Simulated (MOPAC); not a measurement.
# PM3 run of CH6BFO2Si (SMILES COB(F)O[SiH3])

We compute a geometry optimisation of CH6BFO2Si. 

Program for the calculation: MOPAC 23.2.5.

13 further runs of the same task are left out: 13 set aside as unsound or not needed.

### Step 1. The system as given

CH6BFO2Si: 12 atoms, total charge 0, spin state singlet. SMILES: `COB(F)O[SiH3]`. All atoms were displaced at random from a relaxed shape. The run starts from this shape.

Bond lengths: C1–O2 1.443 Å, O2–B3 1.346 Å, B3–F4 1.342 Å, B3–O5 1.367 Å, O5–Si6 1.662 Å, C1–H7 1.065 Å, C1–H8 1.083 Å, C1–H9 1.076 Å, Si6–H10 1.468 Å, Si6–H11 1.466 Å, Si6–H12 1.485 Å. Some angles: C1–O2–B3 122.2°, O2–B3–F4 122.3°, O2–B3–O5 120.6°, F4–B3–O5 117.1°, B3–O5–Si6 129.2°, O2–C1–H7 111.0°, O2–C1–H8 107.5°, O2–C1–H9 106.4°, O5–Si6–H10 110.4°, O5–Si6–H11 106.2°.

### Step 2. A geometry optimisation at PM3

job.mop

```
PM3 CYCLES=300 SINGLET GNORM=0.05 GRADIENTS MULLIK DISP AUX(PRECISION=6) T=10M THREADS=1
CH6BFO2Si optimise
COB(F)O[SiH3]
C     -1.395344    -1.459119     0.978752
O     -0.441464    -0.630101     0.282078
B     -0.370189     0.699671     0.477795
F     -1.187591     1.344820     1.324824
O      0.556635     1.453004    -0.187400
Si     1.689610     0.975926    -1.305194
H     -2.016690    -0.873579     1.616076
H     -0.836631    -2.187337     1.553472
H     -1.981559    -1.950614     0.222240
H      2.635910     0.028153    -0.703267
H      2.400781     2.191689    -1.710503
H      1.025656     0.361394    -2.483318
```

Launch:

```bash
$ mopac job.mop
```

job.out:

```text
MOPAC v23.2.5
PM3 CALCULATION RESULTS

 *  PM3        - The PM3 Hamiltonian to be used
 *  SINGLET    - SPIN STATE DEFINED AS A SINGLET
 *  THREADS=1  - MULTI-THREADING NOT USED
 *  CYCLES=    - DO A MAXIMUM OF 300 STEPS
 *  GNORM      - EXIT WHEN GRADIENT NORM DROPS BELOW 0.050
 *  AUX        - OUTPUT AUXILIARY INFORMATION
 *  GRADIENTS  - ALL GRADIENTS TO BE PRINTED
 *  DISP       - PRINT DISPERSION AND HYDROGEN BOND ENERGIES
 *  MULLIK     - THE MULLIKEN ANALYSIS TO BE PERFORMED
PM3 CYCLES=300 SINGLET GNORM=0.05 GRADIENTS MULLIK DISP AUX(PRECISION=6) T=10M THREADS=1
 CH6BFO2Si optimise
 COB(F)O[SiH3]
   ATOM   CHEMICAL          X               Y               Z
  NUMBER   SYMBOL      (ANGSTROMS)     (ANGSTROMS)     (ANGSTROMS)

     1       C         -1.39534400  *  -1.45911900  *   0.97875200  *
     2       O         -0.44146400  *  -0.63010100  *   0.28207800  *
     3       B         -0.37018900  *   0.69967100  *   0.47779500  *
     4       F         -1.18759100  *   1.34482000  *   1.32482400  *
     5       O          0.55663500  *   1.45300400  *  -0.18740000  *
     6      Si          1.68961000  *   0.97592600  *  -1.30519400  *
     7       H         -2.01669000  *  -0.87357900  *   1.61607600  *
     8       H         -0.83663100  *  -2.18733700  *   1.55347200  *
     9       H         -1.98155900  *  -1.95061400  *   0.22224000  *
    10       H          2.63591000  *   0.02815300  *  -0.70326700  *
    11       H          2.40078100  *   2.19168900  *  -1.71050300  *
    12       H          1.02565600  *   0.36139400  *  -2.48331800  *

          CARTESIAN COORDINATES

    NO.       ATOM           X           Y           Z

     1         C         -1.3953     -1.4591      0.9788
     2         O         -0.4415     -0.6301      0.2821
     3         B         -0.3702      0.6997      0.4778
     4         F         -1.1876      1.3448      1.3248
     5         O          0.5566      1.4530     -0.1874
     6        Si          1.6896      0.9759     -1.3052
     7         H         -2.0167     -0.8736      1.6161
     8         H         -0.8366     -2.1873      1.5535
     9         H         -1.9816     -1.9506      0.2222
    10         H          2.6359      0.0282     -0.7033
    11         H          2.4008      2.1917     -1.7105
    12         H          1.0257      0.3614     -2.4833

           Empirical Formula: C H6 O2 B F Si  =    12 atoms

      MOLECULAR POINT GROUP   :   Cs

 SINGLET STATE CALCULATION

      RHF CALCULATION, NO. OF DOUBLY OCCUPIED LEVELS = 18

          Geometry optimization using EF

          DIAGONAL MATRIX USED AS START HESSIAN

 CYCLE:     1 TIME:   0.004 TIME LEFT: 10.00M  GRAD.:   111.353 HEAT: -255.5841
 CYCLE:     2 TIME:   0.008 TIME LEFT: 10.00M  GRAD.:   110.725 HEAT: -256.5005
 CYCLE:     3 TIME:   0.004 TIME LEFT: 10.00M  GRAD.:    52.274 HEAT: -258.4295
 CYCLE:     4 TIME:   0.000 TIME LEFT: 10.00M  GRAD.:    44.045 HEAT: -259.0597
 CYCLE:     5 TIME:   0.004 TIME LEFT: 10.00M  GRAD.:    20.903 HEAT: -259.4162
 CYCLE:     6 TIME:   0.008 TIME LEFT: 10.00M  GRAD.:    13.534 HEAT: -259.5098
 CYCLE:     7 TIME:   0.000 TIME LEFT: 10.00M  GRAD.:    11.476 HEAT: -259.5630
 CYCLE:     8 TIME:   0.004 TIME LEFT: 10.00M  GRAD.:    13.709 HEAT: -259.6088
 CYCLE:     9 TIME:   0.004 TIME LEFT: 10.00M  GRAD.:    10.546 HEAT: -259.6456
 CYCLE:    10 TIME:   0.000 TIME LEFT: 10.00M  GRAD.:    13.730 HEAT: -259.6470
 CYCLE:    11 TIME:   0.004 TIME LEFT: 10.00M  GRAD.:     7.138 HEAT: -259.7036
 CYCLE:    12 TIME:   0.004 TIME LEFT: 10.00M  GRAD.:     6.909 HEAT: -259.7147
 CYCLE:    13 TIME:   0.000 TIME LEFT: 10.00M  GRAD.:     2.580 HEAT: -259.7385
 CYCLE:    14 TIME:   0.004 TIME LEFT: 10.00M  GRAD.:     2.365 HEAT: -259.7552
 CYCLE:    15 TIME:   0.000 TIME LEFT: 10.00M  GRAD.:     3.446 HEAT: -259.7683
 CYCLE:    16 TIME:   0.004 TIME LEFT: 10.00M  GRAD.:     1.834 HEAT: -259.7753
 CYCLE:    17 TIME:   0.004 TIME LEFT: 10.00M  GRAD.:     1.059 HEAT: -259.7780
 CYCLE:    18 TIME:   0.000 TIME LEFT: 10.00M  GRAD.:     1.252 HEAT: -259.7813
 CYCLE:    19 TIME:   0.004 TIME LEFT: 10.00M  GRAD.:     1.240 HEAT: -259.7828
 CYCLE:    20 TIME:   0.000 TIME LEFT: 10.00M  GRAD.:     1.023 HEAT: -259.7855
 CYCLE:    21 TIME:   0.004 TIME LEFT: 10.00M  GRAD.:     1.265 HEAT: -259.7882
 CYCLE:    22 TIME:   0.004 TIME LEFT: 10.00M  GRAD.:     1.667 HEAT: -259.7925
 CYCLE:    23 TIME:   0.000 TIME LEFT: 10.00M  GRAD.:     1.524 HEAT: -259.7968
 CYCLE:    24 TIME:   0.004 TIME LEFT: 10.00M  GRAD.:     1.340 HEAT: -259.8016
 CYCLE:    25 TIME:   0.000 TIME LEFT: 10.00M  GRAD.:     1.235 HEAT: -259.8047
 CYCLE:    26 TIME:   0.004 TIME LEFT: 10.00M  GRAD.:     1.423 HEAT: -259.8111
 CYCLE:    27 TIME:   0.004 TIME LEFT: 10.00M  GRAD.:     0.952 HEAT: -259.8127
 CYCLE:    28 TIME:   0.000 TIME LEFT: 10.00M  GRAD.:     1.179 HEAT: -259.8145
 CYCLE:    29 TIME:   0.004 TIME LEFT: 10.00M  GRAD.:     0.673 HEAT: -259.8154
 CYCLE:    30 TIME:   0.000 TIME LEFT: 10.00M  GRAD.:     0.274 HEAT: -259.8160
 CYCLE:    31 TIME:   0.004 TIME LEFT: 10.00M  GRAD.:     0.238 HEAT: -259.8162
 CYCLE:    32 TIME:   0.004 TIME LEFT: 10.00M  GRAD.:     0.237 HEAT: -259.8164
 CYCLE:    33 TIME:   0.000 TIME LEFT: 10.00M  GRAD.:     0.163 HEAT: -259.8165
 CYCLE:    34 TIME:   0.004 TIME LEFT: 10.00M  GRAD.:     0.125 HEAT: -259.8165
 CYCLE:    35 TIME:   0.000 TIME LEFT: 10.00M  GRAD.:     0.087 HEAT: -259.8166
 CYCLE:    36 TIME:   0.004 TIME LEFT: 10.00M  GRAD.:     0.093 HEAT: -259.8166
 CYCLE:    37 TIME:   0.004 TIME LEFT: 10.00M  GRAD.:     0.081 HEAT: -259.8166
 CYCLE:    38 TIME:   0.000 TIME LEFT: 10.00M  GRAD.:     0.116 HEAT: -259.8166
 CYCLE:    39 TIME:   0.004 TIME LEFT: 10.00M  GRAD.:     0.100 HEAT: -259.8167
 CYCLE:    40 TIME:   0.000 TIME LEFT: 10.00M  GRAD.:     0.081 HEAT: -259.8167
 CYCLE:    41 TIME:   0.004 TIME LEFT: 10.00M  GRAD.:     0.106 HEAT: -259.8167
 CYCLE:    42 TIME:   0.004 TIME LEFT: 10.00M  GRAD.:     0.128 HEAT: -259.8168
 CYCLE:    43 TIME:   0.000 TIME LEFT: 10.00M  GRAD.:     0.095 HEAT: -259.8168
 CYCLE:    44 TIME:   0.004 TIME LEFT: 10.00M  GRAD.:     0.048 HEAT: -259.8168

     GRADIENT =  0.04811 IS LESS THAN CUTOFF =  0.05000

 -------------------------------------------------------------------------------
 PM3 CYCLES=300 SINGLET GNORM=0.05 GRADIENTS MULLIK DISP AUX(PRECISION=6) T=10M THREADS=1
 CH6BFO2Si optimise
 COB(F)O[SiH3]

     GEOMETRY OPTIMISED USING EIGENVECTOR FOLLOWING (EF).
     SCF FIELD WAS ACHIEVED

                              PM3 CALCULATION

          FINAL HEAT OF FORMATION =       -259.81678 KCAL/MOL =   -1087.07341 KJ/MOL

          TOTAL ENERGY            =     -32572.67913 KCAL/MOL = ELECTRONIC ENERGY + CORE-CORE REPULSION
          ENERGY OF ATOMS         =      32312.86235 KCAL/MOL
                              SUM =       -259.81678 KCAL/MOL
          DISPERSION ENERGY       =          0.00000 KCAL/MOL
                              SUM =       -259.81678 KCAL/MOL = FINAL HEAT OF FORMATION

          TOTAL ENERGY            =      -1412.48505 EV
          ELECTRONIC ENERGY       =      -4405.62908 EV
          CORE-CORE REPULSION     =       2993.14403 EV
          COSMO AREA              =        144.96 SQUARE ANGSTROMS
          COSMO VOLUME            =        134.69 CUBIC ANGSTROMS

          GRADIENT NORM           =          0.04811          =       0.01389 PER ATOM
          IONIZATION POTENTIAL    =         10.758699 EV
          HOMO LUMO ENERGIES (EV) =        -10.759  0.264
          NO. OF FILLED LEVELS    =         18
          MOLECULAR WEIGHT        =        107.9511         POINT GROUP:  Cs

          MOLECULAR DIMENSIONS (Angstroms)

            Atom       Atom       Distance
            H    11    H     7     6.42220
            F     4    H    10     3.39293
            H    12    F     4     2.27256

          SCF CALCULATIONS        =         51

          WALL-CLOCK TIME         =      0.125 SECONDS
          COMPUTATION TIME        =      0.083 SECONDS

       FINAL  POINT  AND  DERIVATIVES

   PARAMETER     ATOM    TYPE            VALUE        GRADIENT
      1          1  C    CARTESIAN X    -1.406332      0.006788  KCAL/ANGSTROM
      2          1  C    CARTESIAN Y    -1.467673      0.002789  KCAL/ANGSTROM
      3          1  C    CARTESIAN Z     0.991836     -0.000722  KCAL/ANGSTROM
      4          2  O    CARTESIAN X    -0.466409     -0.004575  KCAL/ANGSTROM
      5          2  O    CARTESIAN Y    -0.686281      0.005963  KCAL/ANGSTROM
      6          2  O    CARTESIAN Z     0.298876     -0.003357  KCAL/ANGSTROM
      7          3  B    CARTESIAN X    -0.378341      0.007062  KCAL/ANGSTROM
      8          3  B    CARTESIAN Y     0.684886     -0.003695  KCAL/ANGSTROM
      9          3  B    CARTESIAN Z     0.480642      0.004131  KCAL/ANGSTROM
     10          4  F    CARTESIAN X    -1.146745     -0.011432  KCAL/ANGSTROM
     11          4  F    CARTESIAN Y     1.402813      0.009510  KCAL/ANGSTROM
     12          4  F    CARTESIAN Z     1.299575     -0.012887  KCAL/ANGSTROM
     13          5  O    CARTESIAN X     0.516553      0.007959  KCAL/ANGSTROM
     14          5  O    CARTESIAN Y     1.430908      0.014995  KCAL/ANGSTROM
     15          5  O    CARTESIAN Z    -0.175067     -0.009371  KCAL/ANGSTROM
     16          6 Si    CARTESIAN X     1.701980      0.008176  KCAL/ANGSTROM
     17          6 Si    CARTESIAN Y     0.993568     -0.016957  KCAL/ANGSTROM
     18          6 Si    CARTESIAN Z    -1.313723      0.006266  KCAL/ANGSTROM
     19          7  H    CARTESIAN X    -2.064699      0.002857  KCAL/ANGSTROM
     20          7  H    CARTESIAN Y    -0.908017      0.007312  KCAL/ANGSTROM
     21          7  H    CARTESIAN Z     1.666412      0.002451  KCAL/ANGSTROM
     22          8  H    CARTESIAN X    -0.835967      0.007342  KCAL/ANGSTROM
     23          8  H    CARTESIAN Y    -2.205804     -0.012229  KCAL/ANGSTROM
     24          8  H    CARTESIAN Z     1.565144     -0.011032  KCAL/ANGSTROM
     25          9  H    CARTESIAN X    -2.007803     -0.008710  KCAL/ANGSTROM
     26          9  H    CARTESIAN Y    -1.975040     -0.008846  KCAL/ANGSTROM
     27          9  H    CARTESIAN Z     0.230580      0.002974  KCAL/ANGSTROM
     28         10  H    CARTESIAN X     2.699408     -0.004664  KCAL/ANGSTROM
     29         10  H    CARTESIAN Y     0.023319     -0.004511  KCAL/ANGSTROM
     30         10  H    CARTESIAN Z    -0.755280      0.006119  KCAL/ANGSTROM
     31         11  H    CARTESIAN X     2.413671     -0.012114  KCAL/ANGSTROM
     32         11  H    CARTESIAN Y     2.265923      0.001235  KCAL/ANGSTROM
     33         11  H    CARTESIAN Z    -1.667498      0.011628  KCAL/ANGSTROM
     34         12  H    CARTESIAN X     1.103934      0.001311  KCAL/ANGSTROM
     35         12  H    CARTESIAN Y     0.414233      0.004434  KCAL/ANGSTROM
     36         12  H    CARTESIAN Z    -2.560575      0.003800  KCAL/ANGSTROM

   ATOM   CHEMICAL          X               Y               Z
  NUMBER   SYMBOL      (ANGSTROMS)     (ANGSTROMS)     (ANGSTROMS)

     1       C         -1.40633156  *  -1.46767349  *   0.99183597  *
     2       O         -0.46640922  *  -0.68628110  *   0.29887632  *
     3       B         -0.37834068  *   0.68488566  *   0.48064174  *
     4       F         -1.14674529  *   1.40281331  *   1.29957502  *
     5       O          0.51655308  *   1.43090835  *  -0.17506651  *
     6      Si          1.70197956  *   0.99356792  *  -1.31372254  *
     7       H         -2.06469885  *  -0.90801671  *   1.66641213  *
     8       H         -0.83596693  *  -2.20580446  *   1.56514431  *
     9       H         -2.00780294  *  -1.97504000  *   0.23058029  *
    10       H          2.69940809  *   0.02331946  *  -0.75528038  *
    11       H          2.41367093  *   2.26592348  *  -1.66749753  *
    12       H          1.10393352  *   0.41423256  *  -2.56057501  *

                             CARTESIAN COORDINATES

   1    C       -1.406331558    -1.467673486     0.991835973
   2    O       -0.466409220    -0.686281099     0.298876317
   3    B       -0.378340683     0.684885659     0.480641738
   4    F       -1.146745290     1.402813312     1.299575024
   5    O        0.516553084     1.430908345    -0.175066512
   6   Si        1.701979562     0.993567921    -1.313722539
   7    H       -2.064698853    -0.908016708     1.666412131
   8    H       -0.835966935    -2.205804458     1.565144308
   9    H       -2.007802938    -1.975040002     0.230580287
  10    H        2.699408086     0.023319465    -0.755280383
  11    H        2.413670930     2.265923477    -1.667497532
  12    H        1.103933524     0.414232561    -2.560575010

           Empirical Formula: C H6 O2 B F Si  =    12 atoms

      MOLECULAR POINT GROUP   :   Cs

                  EIGENVALUES
 -39.10962 -37.89665 -27.48527 -26.12302 -20.01063 -18.89424 -18.55151 -17.09511
 -16.27815 -15.68772 -15.27239 -14.68442 -14.26626 -13.60276 -12.34715 -11.67322
 -10.97664 -10.75870   0.26388   1.02197   1.63826   2.07503   2.39680   2.61281
   3.59893   4.06433   4.21021   4.39469   5.19589   5.95357

              NET ATOMIC CHARGES AND DIPOLE CONTRIBUTIONS

  ATOM NO.   TYPE          CHARGE      No. of ELECS.   s-Pop       p-Pop
    1          C           0.085149        3.9149     1.12661     2.78824
    2          O          -0.202717        6.2027     1.76348     4.43923
    3          B           0.007356        2.9926     0.98858     2.00406
    4          F          -0.080938        7.0809     1.57923     5.50171
    5          O          -0.284535        6.2845     1.69395     4.59059
    6         Si           0.722765        3.2772     0.90836     2.36888
    7          H           0.035706        0.9643     0.96429
    8          H           0.031088        0.9689     0.96891
    9          H           0.031370        0.9686     0.96863
   10          H          -0.116477        1.1165     1.11648
   11          H          -0.112034        1.1120     1.11203
   12          H          -0.116733        1.1167     1.11673
 DIPOLE           X         Y         Z       TOTAL
 POINT-CHG.     1.305    -1.207    -1.385     2.253
 HYBRID        -0.489    -0.128     0.411     0.652
 SUM            0.816    -1.335    -0.974     1.843

          ATOMIC ORBITAL ELECTRON POPULATIONS

     Atom    s        px        py        pz
    1  C   1.12661   0.91303   0.92276   0.95245
    2  O   1.76348   1.52137   1.30844   1.60943
    3  B   0.98858   0.66316   0.69018   0.65072
    4  F   1.57923   1.83029   1.85974   1.81168
    5  O   1.69395   1.45322   1.60587   1.53150
    6 Si   0.90836   0.74720   0.86150   0.76017
    7  H   0.96429
    8  H   0.96891
    9  H   0.96863
   10  H   1.11648
   11  H   1.11203
   12  H   1.11673

           MULLIKEN POPULATION ANALYSIS

        MULLIKEN POPULATIONS AND CHARGES

      NO.  ATOM   POPULATION      CHARGE
        1    C     4.128162     -0.128162
        2    O     6.230246     -0.230246
        3    B     2.884128      0.115872
        4    F     7.111472     -0.111472
        5    O     6.326498     -0.326498
        6   Si     3.152477      0.847523
        7    H     0.901064      0.098936
        8    H     0.904465      0.095535
        9    H     0.904210      0.095790
       10    H     1.153661     -0.153661
       11    H     1.149569     -0.149569
       12    H     1.154048     -0.154048

 *                    *
 * JOB ENDED NORMALLY *
 *                    *

 TOTAL JOB TIME:             0.13 SECONDS

 == MOPAC DONE ==
```

Run time: 0.16 s. Hardware: 1 thread of Intel Xeon Platinum 8488C (Sapphire Rapids), shared host.

The path in brief:

| step | energy from the first frame kept (eV) | largest force (eV/Å) |
| --- | --- | --- |
| 0 | 0.0000 | 2.5620 |
| 2 | -0.1234 | 1.0865 |
| 4 | -0.1662 | 0.4610 |
| 6 | -0.1725 | 0.2513 |
| 8 | -0.1761 | 0.2982 |
| 10 | -0.1786 | 0.1930 |
| 12 | -0.1802 | 0.0602 |
| 14 | -0.1814 | 0.0907 |
| 16 | -0.1819 | 0.0299 |
| 18 | -0.1821 | 0.0277 |
| 20 | -0.1823 | 0.0302 |
| 22 | -0.1827 | 0.0297 |
| 24 | -0.1830 | 0.0289 |
| 26 | -0.1834 | 0.0225 |
| 28 | -0.1835 | 0.0172 |
| 30 | -0.1835 | 0.0048 |
| 32 | -0.1835 | 0.0036 |
| 34 | -0.1835 | 0.0018 |
| 36 | -0.1835 | 0.0017 |
| 38 | -0.1835 | 0.0025 |
| 40 | -0.1835 | 0.0021 |
| 42 | -0.1835 | 0.0018 |
| 43 | -0.1835 | 0.0009 |

After the run. Bond lengths: C1–O2 1.405 Å, O2–B3 1.386 Å, B3–F4 1.333 Å, B3–O5 1.337 Å, O5–Si6 1.701 Å, C1–H7 1.096 Å, C1–H8 1.095 Å, C1–H9 1.095 Å, Si6–H10 1.499 Å, Si6–H11 1.500 Å, Si6–H12 1.499 Å. Some angles: C1–O2–B3 121.9°, O2–B3–F4 125.2°, O2–B3–O5 122.0°, F4–B3–O5 112.7°, B3–O5–Si6 130.6°, O2–C1–H7 114.9°, O2–C1–H8 106.5°, O2–C1–H9 106.4°, O5–Si6–H10 112.4°, O5–Si6–H11 105.7°.

### Step 3. Outcome

At PM3:

| quantity | value |
| --- | --- |
| total energy at the end | -51.90787 Eh |
| dipole moment | 1.84 D |
| HOMO energy | -10.76 eV |
| LUMO energy | 0.26 eV |
| HOMO–LUMO gap | 11.02 eV |
| heat of formation | -259.8 kcal/mol |

At the final geometry: Bond lengths: C1–O2 1.405 Å, O2–B3 1.386 Å, B3–F4 1.333 Å, B3–O5 1.337 Å, O5–Si6 1.701 Å, C1–H7 1.096 Å, C1–H8 1.095 Å, C1–H9 1.095 Å, Si6–H10 1.499 Å, Si6–H11 1.500 Å, Si6–H12 1.499 Å. Some angles: C1–O2–B3 121.9°, O2–B3–F4 125.2°, O2–B3–O5 122.0°, F4–B3–O5 112.7°, B3–O5–Si6 130.6°, O2–C1–H7 114.9°, O2–C1–H8 106.5°, O2–C1–H9 106.4°, O5–Si6–H10 112.4°, O5–Si6–H11 105.7°. The optimisation took 43 steps and changed the energy by -0.184 eV. Mulliken charges run from -0.33 on O5 to +0.85 on Si6.
